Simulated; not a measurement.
# BiClO (PbFCl type type): testing the settings of Wannier runs, part 2 of 2

Aim: run 3 Wannier inputs for BiClO (PbFCl type type) as typed, and read from each log whether it ends well.

Plane waves, PAW; the settings change from run to run, as each input shows; no spin-orbit coupling unless a run is so named. Earlier steps stand in the parts before.

## (4) Input 3

Contents of input.yaml:

```yaml
crystal:
  lattice:
    - [3.88674575, 0.0, 0.0]
    - [0.0, 3.88674575, 0.0]
    - [0.0, 0.0, 7.3751412981]
  atoms:
    - { symbol: O, position: [0.5, 0.5, 0.0] }
    - { symbol: O, position: [0.0, 0.0, 0.0] }
    - { symbol: Bi, position: [0.5, 0.0, 0.8299815301] }
    - { symbol: Bi, position: [0.0, 0.5, 0.1700184699] }
    - { symbol: Cl, position: [0.5, 0.0, 0.3508335501] }
    - { symbol: Cl, position: [0.0, 0.5, 0.6491664499] }
kpoints:
  mp_grid: { grid: [6, 6, 4] }
  band_path:
    path:
      - [[0.0, 0.0, 0.0], [1.997874837876e-51, 0.5, 0.0], [0.5, 0.5, 0.0], [0.0, 0.0, 0.0], [0.0, 0.0, 0.5], [1.997874837876e-51, 0.5, 0.5], [0.5, 0.5, 0.5], [0.0, 0.0, 0.5]]
      - [[1.997874837876e-51, 0.5, 0.0], [1.997874837876e-51, 0.5, 0.5]]
      - [[0.5, 0.5, 0.0], [0.5, 0.5, 0.5]]
    npoints: 10
hamiltonian:
  xc: pbe
scf:
  occupations: { method: fixed }
  n_extra_bands: 14
output:
  forces: false
  stress: false
  eigenvalues: true
  wannier:
    kmesh: [4, 4, 2]
    projections:
      - { species: Bi, l: s, shell: 6 }
      - { species: O, l: p, shell: 2 }
      - { species: Cl, l: p, shell: 3 }
    minimise: true
    write_hr: true
    conv_tol: 0.001
    max_iter: 1000
    disentanglement: { window: [-2.17, 22.49], frozen_window: [0.83, 11.29] }
  write_density: true
  write_potential: true
  elf: true
  volumetric_format: npy
```

Launch:

```
dft run input.yaml --threads 4 --pin off --max-ram 5529MiB --backend cpu --events-out ev --progress --plain --runs-dir out
```

Log:

```text
Warning: RAYON_NUM_THREADS=4 ignored (pool sized by the plan → 4); use --threads N
scf.n_extra_bands = 14 over 28 filled bands (N_el = 56.0): the run solves 42 bands
Engine: dft, aarch64-unknown-linux-gnu
Pseudopotentials: kind: paw
Pseudopotential: O, paw, valence charge 6, recommended cutoff 420 eV (normal), O.paw
Pseudopotential: Bi, paw, valence charge 15, recommended cutoff 420 eV (normal), Bi.paw
Pseudopotential: Cl, paw, valence charge 7, recommended cutoff 420 eV (normal), Cl.paw
Functional definition: PBE
  parameter kappa = 0.804
  parameter beta = 0.06672455060314922
  exchange = pbe_x(kappa = kappa, mu = beta*pi^2/3)
  correlation = pbe_c(beta = beta)
Crystal: 6 atoms, lattice volume = 111.415 Å³
Basis set: ecut = 420 eV, 2185 PW (Γ)
Bands: 42, of which v1, the nominal top of the filled ones, is band 28 counted from 1 (27 counted from 0)
Symmetry: 16 space group operations
Space group: P4/nmm (ITA 129), of the structure as read, at distance tolerance 4.8e-5 Å
k-points: 30 of 144
Non-local potential: O, projectors of the file, l = 0: 2, l = 1: 2, l = 2: 1
Non-local potential: Bi, projectors of the file, l = 0: 2, l = 1: 2, l = 2: 2, l = 3: 2
Non-local potential: Cl, projectors of the file, l = 0: 2, l = 1: 2, l = 2: 2
PAW form: soft (Blöchl's): semilocal exchange-correlation on the pseudo side does not see the compensation charge
PAW one-centre angular grid: O, 110 points (default); XC on 64 Gauss nodes
PAW one-centre angular grid: Bi, 590 points (default); XC on 64 Gauss nodes
PAW one-centre angular grid: Cl, 110 points (default); XC on 64 Gauss nodes
Initial density: superposition of atomic densities (neutral atoms: chi_scale 0, normalization atom), corrected by the library's trained network
Initial wavefunctions: pseudopotential atomic-orbital guess
Functional: x = pbe(κ = 0.804, μ = 0.2195149727645171), c = pbe(β = 0.06672455060314922)
SCF iter   1: F=—  HF=-28089.411229 eV  |F-HF|=—  |Δ(HF+E_count)|=         —  Δρ=1.35e-3  dr2=1.08e-3  ethr=1.77e-3  ⟨swp⟩=5.0  Hψ=4601  notcnv=0  defer=348
preconditioner: auto → Resta (q_TF=auto, 2.433 Å⁻¹)  ε∞=2.7  [insulator: Δε(μ)=2.664 eV  Ē_g=20.273 eV  n_scr=28 (ndim 8)  ℏωp=26.3 eV  f_vac=0.008  ε∞_Penn≈2.7]
SCF iter   2: F=—  HF=-28089.411223 eV  |F-HF|=—  |Δ(HF+E_count)|=   5.70e-6  Δρ=7.09e-4  dr2=2.56e-4  ethr=1.92e-6  ⟨swp⟩=2.9  Hψ=2488  notcnv=0  defer=360
SCF iter   3: F=—  HF=-28089.411678 eV  |F-HF|=—  |Δ(HF+E_count)|=   4.55e-4  Δρ=2.14e-4  dr2=2.65e-5  ethr=4.58e-7  ⟨swp⟩=2.0  Hψ=1918  notcnv=0  defer=360
SCF iter   4: F=—  HF=-28089.411733 eV  |F-HF|=—  |Δ(HF+E_count)|=   5.49e-5  Δρ=7.44e-5  dr2=4.03e-6  ethr=4.74e-8  ⟨swp⟩=2.4  Hψ=1674  notcnv=0  defer=284
SCF iter   5: F=—  HF=-28089.411736 eV  |F-HF|=—  |Δ(HF+E_count)|=   3.27e-6  Δρ=4.53e-5  dr2=3.23e-6  ethr=7.20e-9  ⟨swp⟩=2.0  Hψ=1558  notcnv=0  defer=292
SCF iter   6: F=-28089.411736 eV  HF=-28089.411736 eV  |F-HF|=3.86e-8  |Δ(HF+E_count)|=   3.95e-7  Δρ=8.27e-6  dr2=5.54e-8  ethr=1.79e-10  ⟨swp⟩=12.0  Hψ=7707  notcnv=0
SCF 1 converged in 6 iterations: F = -28089.411736 eV  dr2 = 5.54e-8
NSCF: frozen V_eff on 93 k-points
NSCF: frozen V_eff on 15 k-points
the Wannier pass solved 15 of the 32 points of its mesh, and has the states at the others by symmetry: states obtained by the crystal's operations at points that were solved too leave a residual of 2.91e-13 eV (read by the count's bands and the next), within 1.67e-5 eV
NSCF: frozen V_eff on 15 k-points
the Wannier pass solved 15 of the 32 points of its mesh, and has the states at the others by symmetry: states obtained by the crystal's operations at points that were solved too leave a residual of 5.31e-13 eV (read by the count's bands and the next), within 1.67e-5 eV
SCF converged after 6 iterations
Free energy (F): -28089.411736 eV
Harris-Foulkes:  -28089.411736 eV  (|F-HF|=3.86e-8)
Internal energy: -28089.411736 eV  (E = F + TS)
E sigma→0 (E₀):  -28089.411736 eV
Fermi energy:    7.826432 eV
--- Per-component energies (eV) ---
  E_band       = -199.010071
  E_kinetic    = 1276.435496
  E_local      = -4772.094512  (includes V_loc(G=0)·N_el)
  E_nonlocal   = 1282.355285
  E_hartree    = 1688.613016
  E_xc         = -667.825105
  E_vxc        = -724.875204  (∫ρ·V_xc dr)
  E_paw        = -22960.663169  (= ΣΔE_a)
  E_vpaw       = -638.066978  (= ΣTr[D̂ρ^β])
  E_aug_tail   = 0.004286  (compensation charges beyond the density's cutoff)
  E_ewald      = -3936.237033
  E_smearing   = -0.000000  (= −TS)
  E_closure    = -0.000000  (closes the sum)
  Σ components = -28089.411736   (vs F -28089.411736, Δ=0.00e0)
--- Band table (eV; the first three rows and the last of 30) ---
  k-point 0: bands = ["-14.0919", "-13.8821", "-13.8821", "-13.8798", "-13.8710", "-13.8367", "-13.8221", "-13.8096", "-13.8096", "-13.7943", "-10.5852", "-7.9925", "-5.8574", "-5.5637", "-1.3923", "1.1374", "3.3570", "3.3570", "5.9089", "6.2074", "6.3346", "6.3346", "6.4298", "6.4298", "6.7869", "6.7869", "6.9250", "7.1011", "10.9758", "11.6662", "13.2607", "13.2607", "15.1538", "15.1538", "15.1909", "17.0547", "17.3003", "18.2302", "19.9789", "19.9789", "20.2830", "21.5412"]
  k-point 1: bands = ["-14.0919", "-13.8820", "-13.8820", "-13.8799", "-13.8708", "-13.8368", "-13.8220", "-13.8097", "-13.8097", "-13.7943", "-10.5831", "-7.9925", "-5.9789", "-5.4383", "-1.3377", "1.0194", "3.3720", "3.3720", "5.7846", "6.0707", "6.0707", "6.2064", "6.5581", "6.5581", "6.9270", "6.9270", "7.1557", "7.3274", "10.7256", "11.2988", "13.2661", "13.2661", "15.0829", "15.0829", "15.3411", "16.7704", "17.8533", "18.9297", "20.0465", "20.0465", "20.3429", "20.9998"]
  k-point 2: bands = ["-14.0919", "-13.8819", "-13.8819", "-13.8799", "-13.8707", "-13.8369", "-13.8220", "-13.8099", "-13.8099", "-13.7943", "-10.5810", "-7.9925", "-6.0595", "-5.3538", "-1.2779", "0.8987", "3.3877", "3.3877", "5.6874", "5.9318", "5.9318", "6.2054", "6.5801", "6.5801", "7.0482", "7.0482", "7.4681", "7.4835", "10.4928", "10.9064", "13.2723", "13.2723", "15.0117", "15.0117", "15.5658", "16.4240", "18.7753", "19.5115", "20.1213", "20.1213", "20.4256", "20.7143"]
  k-point 29: bands = ["-14.0765", "-14.0765", "-13.8602", "-13.8602", "-13.8105", "-13.8105", "-13.8086", "-13.8086", "-13.8015", "-13.8015", "-8.8089", "-8.8089", "-5.2339", "-5.2339", "-1.8995", "-1.8995", "3.2873", "3.2873", "5.0739", "5.0739", "5.5597", "5.5597", "6.0953", "6.0953", "6.4760", "6.4760", "7.2030", "7.2030", "12.4000", "12.4000", "13.9604", "13.9604", "14.4996", "14.4996", "18.5531", "18.5531", "19.0068", "19.0068", "21.1099", "21.1099", "21.6380", "21.6380"]
WARN: one of the run's output files is refused, and neither it nor the files that depend on it are written in full: <dir> frozen window holds 15 > num_wann = 14 bands at ik = 1 (ik counts from 0, the k-points of the .win, .mmn and .eig files from 1)
Error: frozen window holds 15 > num_wann = 14 bands at ik = 1 (ik counts from 0, the k-points of the .win, .mmn and .eig files from 1)
```

Run time: 17 s. Hardware: 4 threads of Arm Neoverse N1, shared host; peak memory 0.58 GiB.

**Diagnosis.** It ended in an error. The frozen window holds more states than there are functions. Fix: project on all shells that make up the frozen bands, or narrow the frozen window.

## (5) How the runs ended

This closing draws on all 2 parts.

| input | settings | ended | fault | time |
| --- | --- | --- | --- | --- |
| 1 | PBE, 14 functions, 4×4×2, window -2.17 to 22.49 eV, frozen 0.83 to 11.29 eV | stopped by an error | the frozen window holds more states than there are functions | 17 s |
| 2 | r2SCAN, 14 functions, 4×4×2, window -2.46 to 22.61 eV, frozen 0.54 to 11.41 eV | stopped by an error | some combination of the trial orbitals has almost no weight, at one k point, in the states chosen from the window | 30 s |
| 3 | PBE, 14 functions, 4×4×2, window -2.17 to 22.49 eV, frozen 0.83 to 11.29 eV | stopped by an error | the frozen window holds more states than there are functions | 17 s |

**Reading.** 3 stopped by an error. No run passed without a fault or warning, so no result is quoted.
